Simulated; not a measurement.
# ZnSe2: the cost of one run

Computed with an electronic-structure code (DFT PBE, scalar-relativistic, plane waves, PAW, unless a step's input says otherwise).

### Step 1. Starting point

Symmetry: P6_3/mmc, No. 194, hexagonal system. Conventional cell: a = 4.562 Å, b = 4.562 Å, c = 7.334 Å, α = 90.00°, β = 90.00°, γ = 120.00°. Zn (site symmetry -6m2) has 12 Se at 3.01 to 3.43 Å as nearest neighbours. Se (site symmetry 3m) has 4 Se at 2.73 to 2.93 Å and 6 Zn at 3.01 to 3.43 Å as nearest neighbours.

Structure file:

```xyz
6
Lattice="4.5620 0.0000 0.0000 -2.2810 3.9508 0.0000 0.0000 0.0000 7.3340" Properties=species:S:1:pos:R:3 pbc="T T T"
Zn    0.0000    0.0000    1.8335
Zn    0.0000    0.0000    5.5005
Se    0.0000    2.6339    3.3003
Se    2.2810    1.3169    6.9673
Se    0.0000    2.6339    0.3667
Se    2.2810    1.3169    4.0337
```

This is candidate A: MgGa2 type (P6_3/mmc, No. 194).

(A quick probe on a coarse mesh, which set the mesh and smearing, is not shown.)

### Step 3. Full relaxation (candidate A)

File input.yaml:

```yaml
crystal:
  lattice:
    - [4.5619668627, 0.0, 0.0]
    - [-2.2809834314, 3.9507791943, 0.0]
    - [0.0, 0.0, 7.3340196472]
  atoms:
    - { symbol: Zn, position: [0.0, 0.0, 0.25] }
    - { symbol: Zn, position: [0.0, 0.0, 0.75] }
    - { symbol: Se, position: [0.3333333333, 0.6666666667, 0.45] }
    - { symbol: Se, position: [0.6666666667, 0.3333333333, 0.95] }
    - { symbol: Se, position: [0.3333333333, 0.6666666667, 0.05] }
    - { symbol: Se, position: [0.6666666667, 0.3333333333, 0.55] }
basis:
  ecutwfc: 420
kpoints:
  mp_grid: { grid: [12, 12, 6] }
hamiltonian:
  xc: pbe
scf:
  occupations: { method: gaussian, width: 0.1 }
output:
  forces: true
  stress: true
  eigenvalues: true
relax:
  adjacent_minimum: "off"
  f_tol: 0.01
  max_steps: 80
  cell: { stress_tol: 0.05 }
```

Launch:

```
dft run input.yaml --threads 1 --pin off --max-ram 2560MiB --backend cpu --events-out ev --progress --plain --runs-dir out
```

What time and memory should one allow on 1 thread of Arm Neoverse V1, shared host?

About 11 min, with a peak of 0.65 GiB.
